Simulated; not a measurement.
# LaAu2Ge2 (I4/mmm): from the first guess to the electronic structure, part 2 of 3

What volume does LaAu2Ge2 (I4/mmm) take, and is it a metal or an insulator at this level? The pressure is brought towards zero step by step, and the electronic structure follows.

DFT r²SCAN, scalar-relativistic, plane waves, PAW (the target; the first runs use scalar-relativistic PBE). The steps go on from the part before.

## 3. First run at r²SCAN

input.yaml reads:

```yaml
crystal:
  lattice:
    - [-2.2561772331, 2.2561772331, 5.2695381598]
    - [2.2561772331, -2.2561772331, 5.2695381598]
    - [2.2561772331, 2.2561772331, -5.2695381598]
  atoms:
    - { symbol: La, position: [0.0, 0.0, 0.0] }
    - { symbol: Ge, position: [0.6188379452, 0.6188379452, 0.0] }
    - { symbol: Ge, position: [0.3811620548, 0.3811620548, 0.0] }
    - { symbol: Au, position: [0.75, 0.25, 0.5] }
    - { symbol: Au, position: [0.25, 0.75, 0.5] }
basis:
  ecutwfc: 500
  ecutrho_ratio: 4
kpoints:
  mp_grid: { grid: [12, 12, 12] }
hamiltonian:
  xc: r2scan
scf:
  occupations: { method: gaussian, width: 0.05 }
output:
  forces: true
  stress: true
  eigenvalues: true
relax:
  f_tol: 0.02
  max_steps: 40
  cell: { stress_tol: 0.2, fix: [volume] }
```

Command:

```sh
$ dft run input.yaml --threads 2 --pin off --max-ram 5120MiB --backend cpu --events-out ev --progress --plain --runs-dir out
```

Output:

```text
Warning: RAYON_NUM_THREADS=2 ignored (pool sized by the plan → 2); use --threads N
Engine: dft, x86_64-unknown-linux-gnu
Pseudopotentials: kind: paw
Pseudopotential: La, paw, valence charge 11, recommended cutoff 500 eV (meta_gga), La.paw
Pseudopotential: Ge, paw, valence charge 14, recommended cutoff 500 eV (meta_gga), Ge.paw
Pseudopotential: Au, paw, valence charge 19, recommended cutoff 500 eV (meta_gga), Au.paw
Functional definition: r2SCAN
  parameter k0 = 0.174
  parameter k1 = 0.065
  parameter a1 = 4.9479
  exchange = r2scan_x(k0 = k0, k1 = k1, a1 = a1)
  correlation = r2scan_c
Crystal: 5 atoms, lattice volume = 107.295 Å³
Basis set: ecut = 500 eV, 2719 PW (Γ), exchange–correlation on 180×180×180 points (64 copies of the dense FFT grid, shifted against one another)
Bands: 47, of which v1, the nominal top of the filled ones, is band 39 counted from 1 (38 counted from 0)
Symmetry: 16 space group operations
Space group: I4/mmm (ITA 139), of the structure as read, at distance tolerance 4.8e-5 Å
k-points: 163 of 1728
Non-local potential: La, projectors of the file, l = 0: 3, l = 1: 2, l = 2: 2, l = 3: 3
Non-local potential: Ge, projectors of the file, l = 0: 2, l = 1: 2, l = 2: 3, l = 3: 1
Non-local potential: Au, projectors of the file, l = 0: 3, l = 1: 2, l = 2: 2, l = 3: 1
PAW form: soft (Blöchl's): semilocal exchange-correlation on the pseudo side does not see the compensation charge
PAW frozen core: La, regenerated for the run's functional (the file was generated under x = pbe(κ = 0.804, μ = 0.2195149727645171), c = pbe(β = 0.06672455060314922))
PAW frozen core: Ge, regenerated for the run's functional (the file was generated under x = pbe(κ = 0.804, μ = 0.2195149727645171), c = pbe(β = 0.06672455060314922))
PAW frozen core: Au, regenerated for the run's functional (the file was generated under x = pbe(κ = 0.804, μ = 0.2195149727645171), c = pbe(β = 0.06672455060314922))
PAW one-centre angular grid: La, 974 points (default); XC on 160 Gauss nodes
PAW one-centre angular grid: Ge, 590 points (default); XC on 160 Gauss nodes
PAW one-centre angular grid: Au, 590 points (default); XC on 160 Gauss nodes
Initial density: superposition of atomic densities (neutral atoms: chi_scale 0, normalization atom), corrected by the library's trained network
Initial wavefunctions: pseudopotential atomic-orbital guess
Functional: x = r2scan, c = r2scan; τ floored in thin density (d = 2e-4 eV/Å³)
SCF iter   1: F=—  HF=-41200.716990 eV  |F-HF|=—  |Δ(HF+E_count)|=         —  Δρ=1.23e-2  dr2=3.30e-1  dr2_τ=2.88e-2  ethr=1.77e-3  ⟨swp⟩=6.0  Hψ=25308  notcnv=0  defer=3
preconditioner: auto → Kerker (q_TF=auto, 2.582 Å⁻¹)  [metal: Δε(μ)=0.014 eV  Ē_g=15.484 eV  σ=0.050 eV  W_gap=0.15  n_scr=32 (ndim 8)  ℏωp=27.5 eV  f_vac=0.000  D(μ)=1.60/eV (n_scr^D=10)]
SCF iter   2: F=—  HF=-41200.724652 eV  |F-HF|=—  |Δ(HF+E_count)|=   7.66e-3  Δρ=5.13e-3  dr2=8.37e-2  dr2_τ=3.99e-3  ethr=4.29e-4  ⟨swp⟩=3.7  Hψ=14520  notcnv=0  defer=452
SCF iter   3: F=—  HF=-41200.713225 eV  |F-HF|=—  |Δ(HF+E_count)|=   1.14e-2  Δρ=2.05e-3  dr2=1.15e-2  dr2_τ=2.75e-4  ethr=1.09e-4  ⟨swp⟩=3.9  Hψ=11321  notcnv=0  defer=448
SCF iter   4: F=—  HF=-41200.712396 eV  |F-HF|=—  |Δ(HF+E_count)|=   8.30e-4  Δρ=7.56e-4  dr2=1.28e-3  dr2_τ=4.13e-5  ethr=1.49e-5  ⟨swp⟩=3.1  Hψ=13604  notcnv=0  defer=432
SCF iter   5: F=—  HF=-41200.712069 eV  |F-HF|=—  |Δ(HF+E_count)|=   3.26e-4  Δρ=3.56e-4  dr2=2.46e-4  dr2_τ=6.62e-6  ethr=1.67e-6  ⟨swp⟩=2.8  Hψ=14068  notcnv=0  defer=424
SCF iter   6: F=—  HF=-41200.712073 eV  |F-HF|=—  |Δ(HF+E_count)|=   4.16e-6  Δρ=1.28e-4  dr2=1.59e-5  dr2_τ=1.40e-6  ethr=3.20e-7  ⟨swp⟩=2.0  Hψ=12281  notcnv=0  defer=417
SCF iter   7: F=—  HF=-41200.711952 eV  |F-HF|=—  |Δ(HF+E_count)|=   1.21e-4  Δρ=3.08e-5  dr2=1.48e-6  dr2_τ=6.59e-8  ethr=2.07e-8  ⟨swp⟩=2.1  Hψ=12487  notcnv=0  defer=417
SCF iter   8: F=—  HF=-41200.711953 eV  |F-HF|=—  |Δ(HF+E_count)|=   6.55e-7  Δρ=7.78e-6  dr2=2.09e-7  dr2_τ=3.45e-9  ethr=1.93e-9  ⟨swp⟩=2.8  Hψ=12596  notcnv=0  defer=417
SCF iter   9: F=-41200.711953 eV  HF=-41200.711953 eV  |F-HF|=4.15e-9  |Δ(HF+E_count)|=   1.80e-8  Δρ=3.06e-6  dr2=1.92e-8  dr2_τ=5.13e-10  ethr=1.30e-10  ⟨swp⟩=10.3  Hψ=31886  notcnv=0
SCF 1 converged in 9 iterations: F = -41200.711953 eV  dr2 = 1.92e-8
relax step   1: F+E_penalty+E_count = -41200.71195292 eV  Δ(F+E_penalty+E_count) = +0.000e0 eV  max|allowed force component| = 6.281e-2 eV/Å  Δτ_max = 0.0000 Å  P = -2.233 GPa  Ω = 107.295 Å³  fix = [volume]  reactions: volume -2.233 GPa  (9 SCF iters, dr2 threshold 1.00e-7 eV, accepted)
Initial density: handed on by an earlier stage of this run
Initial wavefunctions: those handed on with the density
iter 1 solved again at ethr=1.23e-7 eV; its pass at ethr=3.10e-3 eV (dr2=9.47e-5 eV) is discarded
SCF iter   1: F=—  HF=-41200.712096 eV  |F-HF|=—  |Δ(HF+E_count)|=         —  Δρ=3.84e-4  dr2=9.41e-5  dr2_τ=1.28e-4  ethr=1.23e-7  ⟨swp⟩=2.0  Hψ=28596  notcnv=0
preconditioner: auto → Kerker (q_TF=auto, 2.582 Å⁻¹)  [metal: Δε(μ)=0.015 eV  Ē_g=14.895 eV  σ=0.050 eV  W_gap=0.17  n_scr=32 (ndim 8)  ℏωp=27.5 eV  f_vac=0.000  D(μ)=1.71/eV (n_scr^D=10)]
SCF iter   2: F=—  HF=-41200.712239 eV  |F-HF|=—  |Δ(HF+E_count)|=   1.43e-4  Δρ=2.06e-4  dr2=2.51e-5  dr2_τ=4.25e-7  ethr=1.22e-7  ⟨swp⟩=2.0  Hψ=10970  notcnv=0
SCF iter   3: F=—  HF=-41200.712238 eV  |F-HF|=—  |Δ(HF+E_count)|=   1.32e-6  Δρ=3.17e-5  dr2=2.66e-6  dr2_τ=1.05e-7  ethr=3.27e-8  ⟨swp⟩=2.0  Hψ=12441  notcnv=0
SCF iter   4: F=—  HF=-41200.712238 eV  |F-HF|=—  |Δ(HF+E_count)|=   2.37e-8  Δρ=1.54e-5  dr2=5.26e-7  dr2_τ=5.02e-9  ethr=3.45e-9  ⟨swp⟩=2.0  Hψ=12458  notcnv=0
SCF iter   5: F=-41200.712238 eV  HF=-41200.712238 eV  |F-HF|=2.70e-8  |Δ(HF+E_count)|=   3.70e-8  Δρ=5.03e-6  dr2=3.98e-8  dr2_τ=5.57e-9  ethr=3.20e-10  ⟨swp⟩=4.8  Hψ=27173  notcnv=0
SCF 2 converged in 5 iterations: F = -41200.712238 eV  dr2 = 3.98e-8
relax step   2: F+E_penalty+E_count = -41200.71223761 eV  Δ(F+E_penalty+E_count) = -2.847e-4 eV  max|allowed force component| = 1.029e-2 eV/Å  Δτ_max = 0.0038 Å  P = -2.265 GPa  Ω = 107.295 Å³  energy of the carried Pulay correction = +2.401e-17 eV  fix = [volume]  reactions: volume -2.265 GPa  (5 SCF iters, dr2 threshold 2.47e-7 eV, accepted)
Initial wavefunctions: pseudopotential atomic-orbital guess (no wavefunctions were taken with the density)
iter 1 solved again at ethr=3.58e-8 eV; its pass at ethr=3.10e-3 eV (dr2=2.76e-5 eV) is discarded
SCF iter   1: F=—  HF=-41200.712370 eV  |F-HF|=—  |Δ(HF+E_count)|=         —  Δρ=4.96e-6  dr2=3.89e-8  dr2_τ=4.68e-9  ethr=3.58e-8  ⟨swp⟩=3.7  Hψ=47751  notcnv=0
preconditioner: auto → Kerker (q_TF=auto, 2.582 Å⁻¹)  [metal: Δε(μ)=0.013 eV  Ē_g=14.895 eV  σ=0.050 eV  W_gap=0.15  n_scr=32 (ndim 8)  ℏωp=27.5 eV  f_vac=0.000  D(μ)=1.71/eV (n_scr^D=10)]
SCF iter   2: F=—  HF=-41200.712238 eV  |F-HF|=—  |Δ(HF+E_count)|=   1.31e-4  Δρ=2.62e-6  dr2=1.91e-8  dr2_τ=1.63e-10  ethr=5.05e-11  ⟨swp⟩=2.9  Hψ=15062  notcnv=0
SCF iter   3: F=—  HF=-41200.712238 eV  |F-HF|=—  |Δ(HF+E_count)|=   1.72e-9  Δρ=1.68e-6  dr2=9.61e-9  dr2_τ=4.38e-11  ethr=2.49e-11  ⟨swp⟩=1.7  Hψ=8510  notcnv=0
SCF iter   4: F=-41200.712238 eV  HF=-41200.712238 eV  |F-HF|=3.13e-10  |Δ(HF+E_count)|=  5.53e-10  Δρ=4.67e-7  dr2=6.39e-10  dr2_τ=5.02e-11  ethr=1.04e-12  ⟨swp⟩=3.6  Hψ=31738  notcnv=0
SCF 3 converged in 4 iterations: F = -41200.712238 eV  dr2 = 6.39e-10
relax step   3: F+E_penalty+E_count = -41200.71223834 eV  Δ(F+E_penalty+E_count) = -7.377e-7 eV  max|allowed force component| = 1.028e-2 eV/Å  Δτ_max = 0.0000 Å  P = -2.265 GPa  Ω = 107.295 Å³  fix = [volume]  reactions: volume -2.265 GPa  stress off target by 1.57e-2 GPa on what of the cell is left free  SCF on the basis re-selected at this cell (its energy is not comparable with the rows above)  (4 SCF iters)
basis re-selected at this cell: Δ(F+E_penalty+E_count) = -7.377e-7 eV, ΔP = +0.000 GPa vs the last step (what re-selecting the basis moved, of the pressure what is left beyond the Pulay correction that the steps carried, after the strain that the cell walked since its last selection, with what the two solves' SCF thresholds leave and, on support functions, any second-order correction that the steps lacked; it is no measure of the basis error at this ecutwfc). This SCF's stress stands 1.57e-2 GPa from its target on what of the cell is left free (relax.cell.stress_tol is 2.00e-1 GPa) and its largest allowed force component is 1.03e-2 eV/Å (relax.f_tol is 2.00e-2 eV/Å): within both
SCF converged after 4 iterations
Free energy (F): -41200.712238 eV
Harris-Foulkes:  -41200.712238 eV  (|F-HF|=3.13e-10)
Internal energy: -41200.710098 eV  (E = F + TS)
E sigma→0 (E₀):  -41200.711168 eV
Entropy (-TS):   -0.002140 eV (-0.428 meV/atom)
Fermi energy:    14.426552 eV
--- Per-component energies (eV) ---
  E_band       = -878.600779
  E_kinetic    = 1621.460858
  E_local      = -9945.606114  (includes V_loc(G=0)·N_el)
  E_nonlocal   = 1081.201784
  E_hartree    = 4340.089479
  E_xc         = -707.635444
  E_vxc        = -912.715314  (∫ρ·V_xc dr)
  E_paw        = -28966.282319  (= ΣΔE_a)
  E_vpaw       = -1461.839134  (= ΣTr[D̂ρ^β])
  E_aug_tail   = 0.001356  (compensation charges beyond the density's cutoff)
  E_vtau       = 58.716933  (kinetic-family band-sum trace: ∫τ·v_τ [+ j·A + Jᵃ·Aᵃ] dr)
  E_ewald      = -8621.484032
  E_core_change = -2.455667  (= ΣΔE_core)
  E_smearing   = -0.002140  (= −TS)
  E_closure    = -0.000000  (closes the sum)
  Σ components = -41200.712238   (vs F -41200.712238, Δ=0.00e0)
--- Forces (eV/Å), atoms counted from 1 ---
  atom   1  La    -0.00000000     0.00000000     0.00000000
  atom   2  Ge    -0.00000000     0.00000000    -0.01027599
  atom   3  Ge     0.00000000     0.00000000     0.01027599
  atom   4  Au     0.00000000     0.00000000     0.00000000
  atom   5  Au    -0.00000000     0.00000000    -0.00000000
  max |Σ_I F_I| component: 4.86e-17 eV/Å
--- Stress (GPa, compression-positive) ---
       -2.257096      -0.000000       0.000000
       -0.000000      -2.257096      -0.000000
        0.000000      -0.000000      -2.280578
  P = ⅓ Tr σ = -2.2649 GPa (-22.649 kbar)
--- Band table (eV; the first three rows and the last of 163) ---
  k-point 0: bands = ["-93.9014", "-93.8997", "-44.7586", "-44.7586", "-44.7513", "-44.7450", "-44.7248", "-44.7248", "-19.9158", "-11.0257", "-10.9450", "-10.9450", "-10.8750", "-10.8678", "-10.8668", "-10.8622", "-10.8622", "-10.8540", "-10.8159", "-3.2161", "-3.1256", "-3.1256", "2.6379", "5.4640", "7.4351", "8.3326", "8.3989", "8.3989", "9.6187", "9.6187", "9.7941", "10.2461", "10.2740", "10.4875", "11.0463", "12.4553", "12.4553", "13.8288", "14.7289", "14.7289", "14.8145", "16.2847", "16.3422", "16.3896", "16.3896", "16.8330", "16.8802"]
  k-point 1: bands = ["-93.9014", "-93.8998", "-44.7588", "-44.7561", "-44.7511", "-44.7452", "-44.7273", "-44.7246", "-19.9148", "-11.0257", "-10.9452", "-10.9451", "-10.8749", "-10.8679", "-10.8666", "-10.8623", "-10.8622", "-10.8542", "-10.8158", "-3.2140", "-3.1431", "-3.1343", "2.7455", "5.4855", "7.5179", "8.2545", "8.4625", "8.4660", "9.4177", "9.6014", "9.7672", "10.1781", "10.4228", "10.4609", "10.7151", "12.2087", "12.5812", "13.5737", "14.2752", "15.0975", "15.3863", "16.2881", "16.3456", "16.3793", "16.3822", "16.5178", "16.9448"]
  k-point 2: bands = ["-93.9012", "-93.8999", "-44.7594", "-44.7505", "-44.7494", "-44.7458", "-44.7341", "-44.7241", "-19.9119", "-11.0257", "-10.9459", "-10.9455", "-10.8746", "-10.8679", "-10.8661", "-10.8628", "-10.8622", "-10.8545", "-10.8155", "-3.2083", "-3.1849", "-3.1582", "3.0293", "5.5431", "7.6233", "8.2100", "8.6384", "8.6434", "9.1260", "9.4102", "9.7316", "10.0035", "10.0260", "10.3599", "10.5847", "11.9871", "12.8437", "13.2204", "13.6609", "15.6698", "16.0726", "16.2961", "16.3464", "16.3482", "16.3570", "16.4114", "17.1721"]
  k-point 162: bands = ["-93.9014", "-93.8997", "-44.7586", "-44.7586", "-44.7513", "-44.7450", "-44.7248", "-44.7248", "-19.9147", "-11.0261", "-10.9462", "-10.9462", "-10.8778", "-10.8650", "-10.8640", "-10.8610", "-10.8610", "-10.8568", "-10.8153", "-3.2798", "-3.1218", "-3.1218", "3.6460", "4.0675", "7.8438", "8.3191", "8.3191", "8.3447", "8.9865", "9.4611", "9.4914", "9.4914", "10.2462", "11.0462", "12.5212", "12.5212", "13.7234", "14.2257", "15.1452", "15.9752", "16.1272", "16.1272", "16.3289", "16.5013", "16.5356", "16.5356", "16.7016"]
--- Relaxed structure (2 steps of the walk, 2 accepted, 1 SCFs on fresh bases) ---
  F+E_penalty+E_count = -41200.71223834 eV   max|allowed force component| = 1.028e-2 eV/Å   (the final SCF, on the basis selected at the relaxed cell)
  cell:  # Å, volume = 107.2949 Å³
    - [-2.2563296233838277, 2.2563296233838277, 5.26882638498688]
    - [2.2563296233838277, -2.2563296233838277, 5.26882638498688]
    - [2.2563296233838277, 2.2563296233838277, -5.26882638498688]
  atoms:
    - { symbol: La, position: [2.1340632244358278e-36, -2.5075242887120975e-35, -2.2941179662685147e-35] }
    - { symbol: Ge, position: [0.6184808326318231, 0.6184808326318231, 1.0670316122179139e-36] }
    - { symbol: Ge, position: [0.38151916736817687, 0.38151916736817687, -1.4938442571050794e-35] }
    - { symbol: Au, position: [0.75, 0.25, 0.49999999999999994] }
    - { symbol: Au, position: [0.25, 0.75, 0.49999999999999994] }
```

Run time: 2.1 min. Hardware: 2 threads of Intel Xeon at 2.70GHz, shared host; peak memory 1.4 GiB.

Step by step:

```tsv
step	energy from step 1 (meV/atom)	largest force component (eV/Å)	pressure (GPa)	volume (Å³/atom)
1	0.0	0.063	-2.23	21.459
2	-0.1	0.010	-2.27	21.459
3	-0.1	0.010	-2.26	21.459
```

Step 1 is the start. Step 3 repeats the geometry before it on a plane-wave basis chosen anew for the final cell, which leaves the energy as it was.

Read off: volume 21.459 Å³/atom, pressure -2.26 GPa, a metal on this mesh.

## 4. Next volume: 21.135 Å³/atom, shape and atoms relaxed

input.yaml reads:

```yaml
crystal:
  lattice:
    - [-2.2449155052, 2.2449155052, 5.2421729181]
    - [2.2449155052, -2.2449155052, 5.2421729181]
    - [2.2449155052, 2.2449155052, -5.2421729181]
  atoms:
    - { symbol: La, position: [0.0, 0.0, 0.0] }
    - { symbol: Ge, position: [0.6184808326, 0.6184808326, 0.0] }
    - { symbol: Ge, position: [0.3815191674, 0.3815191674, 0.0] }
    - { symbol: Au, position: [0.75, 0.25, 0.5] }
    - { symbol: Au, position: [0.25, 0.75, 0.5] }
basis:
  ecutwfc: 500
  ecutrho_ratio: 4
kpoints:
  mp_grid: { grid: [12, 12, 12] }
hamiltonian:
  xc: r2scan
scf:
  occupations: { method: gaussian, width: 0.05 }
output:
  forces: true
  stress: true
  eigenvalues: true
relax:
  f_tol: 0.01
  max_steps: 40
  cell: { stress_tol: 0.1, fix: [volume] }
```

Command:

```sh
$ dft run input.yaml --threads 2 --pin off --max-ram 5120MiB --backend cpu --events-out ev --progress --plain --runs-dir out
```

Output, cut to the lines that bear on the results:

```text
Warning: RAYON_NUM_THREADS=2 ignored (pool sized by the plan → 2); use --threads N
[...]
Pseudopotentials: kind: paw
Pseudopotential: La, paw, valence charge 11, recommended cutoff 500 eV (meta_gga), La.paw
Pseudopotential: Ge, paw, valence charge 14, recommended cutoff 500 eV (meta_gga), Ge.paw
Pseudopotential: Au, paw, valence charge 19, recommended cutoff 500 eV (meta_gga), Au.paw
Functional definition: r2SCAN
[...]
Crystal: 5 atoms, lattice volume = 105.675 Å³
[...]
    - [2.2433008782016044, -2.2433008782016044, 5.249721794012813]
    - [2.2433008782016044, 2.2433008782016044, -5.249721794012813]
  atoms:
    - { symbol: La, position: [-1.6085766423553444e-36, 2.4664841849448617e-35, 2.3056265207093273e-35] }
    - { symbol: Ge, position: [0.6180783849028666, 0.6180783849028666, -2.068737771757728e-36] }
    - { symbol: Ge, position: [0.38192161509713335, 0.38192161509713335, 2.8826870509525617e-35] }
    - { symbol: Au, position: [0.75, 0.25, 0.5] }
    - { symbol: Au, position: [0.25, 0.75, 0.5] }
```

It took 2.5 min on 2 threads of Intel Xeon at 2.70GHz, shared host; peak memory 1.4 GiB.

The steps of the relaxation:

```tsv
step	energy from step 1 (meV/atom)	largest force component (eV/Å)	pressure (GPa)	volume (Å³/atom)
1	0.0	0.054	-0.84	21.135
2	-0.1	0.009	-0.88	21.135
3	-0.1	0.009	-0.88	21.135
```

Step 1 is the start. Step 3 repeats the geometry before it on a plane-wave basis chosen anew for the final cell, which leaves the energy as it was. The run keeps the 16 symmetry operations that it found, so it can't reach a distortion that breaks them.

Result: volume 21.135 Å³/atom, pressure -0.88 GPa, metallic.

## 5. Stepping to 20.942 Å³/atom, shape and atoms relaxed

input.yaml reads:

```yaml
crystal:
  lattice:
    - [-2.2364561272, 2.2364561272, 5.2337038631]
    - [2.2364561272, -2.2364561272, 5.2337038631]
    - [2.2364561272, 2.2364561272, -5.2337038631]
  atoms:
    - { symbol: La, position: [0.0, 0.0, 0.0] }
    - { symbol: Ge, position: [0.6180783849, 0.6180783849, 0.0] }
    - { symbol: Ge, position: [0.3819216151, 0.3819216151, 0.0] }
    - { symbol: Au, position: [0.75, 0.25, 0.5] }
    - { symbol: Au, position: [0.25, 0.75, 0.5] }
basis:
  ecutwfc: 500
  ecutrho_ratio: 4
kpoints:
  mp_grid: { grid: [12, 12, 12] }
hamiltonian:
  xc: r2scan
scf:
  occupations: { method: gaussian, width: 0.05 }
output:
  forces: true
  stress: true
  eigenvalues: true
relax:
  f_tol: 0.01
  max_steps: 40
  cell: { stress_tol: 0.1, fix: [volume] }
```

Command:

```sh
$ dft run input.yaml --threads 2 --pin off --max-ram 5120MiB --backend cpu --events-out ev --progress --plain --runs-dir out
```

Output, cut to the lines that bear on the results:

```text
Warning: RAYON_NUM_THREADS=2 ignored (pool sized by the plan → 2); use --threads N
[...]
Pseudopotentials: kind: paw
Pseudopotential: La, paw, valence charge 11, recommended cutoff 500 eV (meta_gga), La.paw
Pseudopotential: Ge, paw, valence charge 14, recommended cutoff 500 eV (meta_gga), Ge.paw
Pseudopotential: Au, paw, valence charge 19, recommended cutoff 500 eV (meta_gga), Au.paw
Functional definition: r2SCAN
[...]
Crystal: 5 atoms, lattice volume = 104.710 Å³
[...]
    - [2.2350101810585996, -2.2350101810585996, 5.240477972612129]
    - [2.2350101810585996, 2.2350101810585996, -5.240477972612129]
  atoms:
    - { symbol: La, position: [-5.3822035702038995e-37, 2.2605254994856378e-35, 2.206703463783599e-35] }
    - { symbol: Ge, position: [0.6177954227685295, 0.6177954227685295, -1.93029685367161e-35] }
    - { symbol: Ge, position: [0.3822045772314702, 0.3822045772314702, -1.251187010263546e-35] }
    - { symbol: Au, position: [0.7499999999999999, 0.25, 0.5] }
    - { symbol: Au, position: [0.25, 0.7499999999999999, 0.5] }
```

Run time: 2.4 min. Hardware: 2 threads of Intel Xeon at 2.70GHz, shared host; peak memory 1.3 GiB.

Step by step:

```tsv
step	energy from step 1 (meV/atom)	largest force component (eV/Å)	pressure (GPa)	volume (Å³/atom)
1	0.0	0.035	0.03	20.942
2	0.0	0.006	0.00	20.942
3	0.0	0.006	0.00	20.942
```

Step 1 is the start. Step 3 repeats the geometry before it on a plane-wave basis chosen anew for the final cell, which leaves the energy as it was.

In short: volume 20.942 Å³/atom, pressure 0.00 GPa, a metal on this mesh.

## 6. The way to zero pressure

```tsv
step	level	mesh	relaxed	volume (Å³/atom)	pressure (GPa)
2	PBE	6×6×6	all	21.459	0.03
3	r²SCAN	12×12×12	shape, atoms	21.459	-2.26
4	r²SCAN	12×12×12	shape, atoms	21.135	-0.88
5	r²SCAN	12×12×12	shape, atoms	20.942	0.00
```

The cell before and after:

| cell as typed | before | after | change |
| --- | --- | --- | --- |
| a (Å) | 6.089 | 6.120 | +0.5 % |
| b (Å) | 6.089 | 6.120 | +0.5 % |
| c (Å) | 6.089 | 6.120 | +0.5 % |
| α (°) | 137.42 | 137.16 | -0.26° |
| β (°) | 137.42 | 137.16 | -0.26° |
| γ (°) | 61.80 | 62.19 | +0.40° |
| volume (Å³/atom) | 20.434 | 20.942 | +2.5 % |
| shortest distance (Å) | 2.456 | 2.469 | +0.5 % |
| space group | I4/mmm | I4/mmm | same |

(Part 2 of 3 ends here.)
